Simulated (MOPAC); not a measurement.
# A workflow on VN3H5F (SMILES [NH]=[V]([NH2])([NH2])[F]), part 2 of 4

MOPAC 23.2.5. The steps go on from the part before.

## 4. The charge distribution at PM6-DH2X (run 3)

The input, fh5n3v.mop:

```
PM6-DH2X SUPER DISP BONDS 1SCF AUX(PRECISION=6) T=10M THREADS=1
FH5N3V
[NH]=[V]([NH2])([NH2])[F]
N     -1.299123 +1     0.709950 +1     0.939932 +1
V     -0.339987 +1     0.038313 +1    -0.117306 +1
N      0.256436 +1    -1.619393 +1     0.501334 +1
N      1.036132 +1     1.209763 +1    -0.586546 +1
F     -1.084767 +1    -0.362304 +1    -1.693783 +1
H     -1.968415 +1     1.118629 +1     1.520710 +1
H      0.899913 +1    -2.164264 +1    -0.036481 +1
H      0.060694 +1    -2.070481 +1     1.364546 +1
H      1.754104 +1     0.927800 +1    -1.223109 +1
H      1.215266 +1     2.127024 +1    -0.249600 +1
```

On the command line:

```
$ mopac fh5n3v.mop
```

fh5n3v.out:

```text
MOPAC v23.2.5
PM6-DH2X CALCULATION RESULTS

 *  PM6-DH2X   - CORRECT DISPERSION, HALOGEN AND HYDROGEN BOND TERMS USING PM6-DH2X
 *  1SCF       - DO 1 SCF AND THEN STOP
 *  THREADS=1  - MULTI-THREADING NOT USED
 *  AUX        - OUTPUT AUXILIARY INFORMATION
 *  DISP       - PRINT DISPERSION AND HYDROGEN BOND ENERGIES
 *  BONDS      - FINAL BOND-ORDER MATRIX TO BE PRINTED
 *  SUPER      - PRINT SUPERDELOCALIZABILITIES
PM6-DH2X SUPER DISP BONDS 1SCF AUX(PRECISION=6) T=10M THREADS=1
 FH5N3V
 [NH]=[V]([NH2])([NH2])[F]
   ATOM   CHEMICAL          X               Y               Z
  NUMBER   SYMBOL      (ANGSTROMS)     (ANGSTROMS)     (ANGSTROMS)

     1       N         -1.29912300  *   0.70995000  *   0.93993200  *
     2       V         -0.33998700  *   0.03831300  *  -0.11730600  *
     3       N          0.25643600  *  -1.61939300  *   0.50133400  *
     4       N          1.03613200  *   1.20976300  *  -0.58654600  *
     5       F         -1.08476700  *  -0.36230400  *  -1.69378300  *
     6       H         -1.96841500  *   1.11862900  *   1.52071000  *
     7       H          0.89991300  *  -2.16426400  *  -0.03648100  *
     8       H          0.06069400  *  -2.07048100  *   1.36454600  *
     9       H          1.75410400  *   0.92780000  *  -1.22310900  *
    10       H          1.21526600  *   2.12702400  *  -0.24960000  *

          CARTESIAN COORDINATES

    NO.       ATOM           X           Y           Z

     1         N         -1.2991      0.7100      0.9399
     2         V         -0.3400      0.0383     -0.1173
     3         N          0.2564     -1.6194      0.5013
     4         N          1.0361      1.2098     -0.5865
     5         F         -1.0848     -0.3623     -1.6938
     6         H         -1.9684      1.1186      1.5207
     7         H          0.8999     -2.1643     -0.0365
     8         H          0.0607     -2.0705      1.3645
     9         H          1.7541      0.9278     -1.2231
    10         H          1.2153      2.1270     -0.2496

           Empirical Formula: H5 N3 V F  =    10 atoms

      MOLECULAR POINT GROUP   :   Cs

      RHF CALCULATION, NO. OF DOUBLY OCCUPIED LEVELS = 16

          *********************************************
          *                                           *
          *                 WARNING                   *
          *                                           *
          *********************************************

          Dispersion parameters missing for Vanadium

          *********************************************
          *                                           *
          *              END OF WARNING               *
          *                                           *
          *********************************************

 -------------------------------------------------------------------------------
 PM6-DH2X SUPER DISP BONDS 1SCF AUX(PRECISION=6) T=10M THREADS=1
 FH5N3V
 [NH]=[V]([NH2])([NH2])[F]

     1SCF WAS SPECIFIED, SO BFGS WAS NOT USED
     SCF FIELD WAS ACHIEVED

                              PM6-DH2X CALCULATION

          FINAL HEAT OF FORMATION =        -50.25063 KCAL/MOL =    -210.24865 KJ/MOL

          TOTAL ENERGY            =     -27307.15441 KCAL/MOL = ELECTRONIC ENERGY + CORE-CORE REPULSION
          ENERGY OF ATOMS         =      27257.71693 KCAL/MOL
                              SUM =        -49.43749 KCAL/MOL
          DISPERSION ENERGY       =         -0.81315 KCAL/MOL
                              SUM =        -50.25063 KCAL/MOL = FINAL HEAT OF FORMATION

          TOTAL ENERGY            =      -1184.15029 EV
          ELECTRONIC ENERGY       =      -3436.99134 EV
          CORE-CORE REPULSION     =       2252.84105 EV
          COSMO AREA              =        119.26 SQUARE ANGSTROMS
          COSMO VOLUME            =        106.32 CUBIC ANGSTROMS

          IONIZATION POTENTIAL    =          8.615310 EV
          HOMO LUMO ENERGIES (EV) =         -8.615  1.254
          NO. OF FILLED LEVELS    =         16
          MOLECULAR WEIGHT        =        116.9995         POINT GROUP:  Cs

          MOLECULAR DIMENSIONS (Angstroms)

            Atom       Atom       Distance
            H    10    H     8     4.64301
            H     6    H     9     4.30210
            F     5    H     8     2.86131

          SCF CALCULATIONS        =          1

          WALL-CLOCK TIME         =      0.016 SECONDS
          COMPUTATION TIME        =      0.015 SECONDS

   ATOM   CHEMICAL          X               Y               Z
  NUMBER   SYMBOL      (ANGSTROMS)     (ANGSTROMS)     (ANGSTROMS)

     1       N         -1.29912300  *   0.70995000  *   0.93993200  *
     2       V         -0.33998700  *   0.03831300  *  -0.11730600  *
     3       N          0.25643600  *  -1.61939300  *   0.50133400  *
     4       N          1.03613200  *   1.20976300  *  -0.58654600  *
     5       F         -1.08476700  *  -0.36230400  *  -1.69378300  *
     6       H         -1.96841500  *   1.11862900  *   1.52071000  *
     7       H          0.89991300  *  -2.16426400  *  -0.03648100  *
     8       H          0.06069400  *  -2.07048100  *   1.36454600  *
     9       H          1.75410400  *   0.92780000  *  -1.22310900  *
    10       H          1.21526600  *   2.12702400  *  -0.24960000  *

                             CARTESIAN COORDINATES

   1    N       -1.299123000     0.709950000     0.939932000
   2    V       -0.339987000     0.038313000    -0.117306000
   3    N        0.256436000    -1.619393000     0.501334000
   4    N        1.036132000     1.209763000    -0.586546000
   5    F       -1.084767000    -0.362304000    -1.693783000
   6    H       -1.968415000     1.118629000     1.520710000
   7    H        0.899913000    -2.164264000    -0.036481000
   8    H        0.060694000    -2.070481000     1.364546000
   9    H        1.754104000     0.927800000    -1.223109000
  10    H        1.215266000     2.127024000    -0.249600000

           Empirical Formula: H5 N3 V F  =    10 atoms

      MOLECULAR POINT GROUP   :   Cs

                  EIGENVALUES
 -37.58513 -29.18213 -28.95353 -26.34308 -16.13945 -15.84726 -15.08207 -13.49750
 -13.37743 -12.75218 -12.26258 -11.99780  -9.78937  -9.55919  -9.37282  -8.61531
   1.25365   1.72162   1.82727   2.44703   2.82447   3.08652   3.83001   4.07811
   4.27803   6.25700   6.29801   7.71306   7.78092   7.84286

           SUPERDELOCALIZABILITIES

 Mulliken electronegativity:        3.680830
 Parr & Pople absolute hardness:    4.934481
 Schuurmann MO shift alpha:        -3.680830

 Ehomo:                            -8.615310
 Elumo:                             1.253651

  a   n        Dn(r)        De(r)   q(r) - Z(r)

  N   1    -0.360316    -0.619651    -5.173911
  V   2    -2.120006    -0.557717    -4.453019
  N   3    -0.965271    -0.305080    -2.237769
  N   4    -0.463474    -0.532563    -4.771702
  F   5    -0.297942    -0.519007    -5.269542

 Total:    -4.207008    -2.534018

  a   n        piS(r)

  N   1    -0.214947
  V   2    -0.438706
  N   3    -0.179348
  N   4    -0.179341
  F   5    -0.065506

 Total:    -1.077848

  a   n       homo-1         homo         lumo       lumo+1

  N   1    61.817124     0.026830     2.124272     2.344463
  V   2    28.090735     9.268452    86.746838    77.203924
  N   3    18.951883     5.826328    38.484392    55.895873
  N   4     3.240308    36.585866    14.856218    21.510027
  F   5     0.939778    28.102630     1.146863     3.423027

              NET ATOMIC CHARGES AND DIPOLE CONTRIBUTIONS

  ATOM NO.   TYPE          CHARGE      No. of ELECS.   s-Pop       p-Pop       d-Pop
    1          N          -0.173912        5.1739     1.52423     3.64969
    2          V           0.546985        4.4530     0.67414     0.98531     2.79357
    3          N          -0.448803        5.4488     1.49246     3.95635
    4          N          -0.448668        5.4487     1.49242     3.95625
    5          F          -0.401586        7.4016     1.92161     5.47998
    6          H           0.163193        0.8368     0.83681
    7          H           0.186306        0.8137     0.81369
    8          H           0.195100        0.8049     0.80490
    9          H           0.186282        0.8137     0.81372
   10          H           0.195105        0.8049     0.80490
 DIPOLE           X         Y         Z       TOTAL
 POINT-CHG.     1.526     0.914     3.467     3.897
 HYBRID         1.170    -1.045    -1.873     2.444
 SUM            2.697    -0.131     1.593     3.135

          ATOMIC ORBITAL ELECTRON POPULATIONS

     Atom    s        px        py        pz      x^2-y^2     xz        z^2       yz        xy
    1  N   1.52423   1.21621   1.23295   1.20053
    2  V   0.67414   0.33358   0.36460   0.28713   0.64433   0.46115   0.61963   0.51266   0.55580
    3  N   1.49246   1.43570   1.28774   1.23290
    4  N   1.49242   1.32164   1.22258   1.41203
    5  F   1.92161   1.87529   1.86052   1.74416
    6  H   0.83681
    7  H   0.81369
    8  H   0.80490
    9  H   0.81372
   10  H   0.80490

          BONDING CONTRIBUTION OF EACH M.O.

  0.3212  1.5437  1.5162  1.4367  2.0635  2.0192  1.8403  0.6978  0.5687  1.0228
  1.8041  1.8175  1.2501  1.8252  1.6207  0.9462 -0.7255 -1.4067 -1.6835 -1.7302
 -1.8737 -1.7830 -1.3189 -1.1783 -1.2529 -1.8413 -1.8690 -1.8654 -1.8915 -1.8743

            (VALENCIES)   BOND ORDERS

     1  N     (3.540)     2  V 2.541     6  H 0.922     5  F 0.030     3  N 0.012     4  N 0.012

     2  V     (6.337)     1  N 2.541     3  N 1.348     4  N 1.348     5  F 0.963     6  H 0.040     7  H 0.032
                          9  H 0.032    10  H 0.017     8  H 0.017

     3  N     (3.269)     2  V 1.348     8  H 0.934     7  H 0.924     5  F 0.024     4  N 0.020     1  N 0.012

     4  N     (3.269)     2  V 1.348    10  H 0.934     9  H 0.924     5  F 0.024     3  N 0.020     1  N 0.012

     5  F     (1.051)     2  V 0.963     1  N 0.030     4  N 0.024     3  N 0.024

     6  H     (0.973)     1  N 0.922     2  V 0.040

     7  H     (0.965)     3  N 0.924     2  V 0.032

     8  H     (0.962)     3  N 0.934     2  V 0.017

     9  H     (0.965)     4  N 0.924     2  V 0.032

    10  H     (0.962)     4  N 0.934     2  V 0.017

 *                    *
 * JOB ENDED NORMALLY *
 *                    *

 TOTAL JOB TIME:             0.03 SECONDS

 == MOPAC DONE ==
```

It took 0.04 s on 1 thread of Arm Neoverse N1, shared host.

Atomic charges (e):

| atom | program's own |
| --- | --- |
| N1 | -0.174 |
| V2 | +0.547 |
| N3 | -0.449 |
| N4 | -0.449 |
| F5 | -0.402 |
| H6 | +0.163 |
| H7 | +0.186 |
| H8 | +0.195 |
| H9 | +0.186 |
| H10 | +0.195 |

(Part 2 of 4 ends here.)
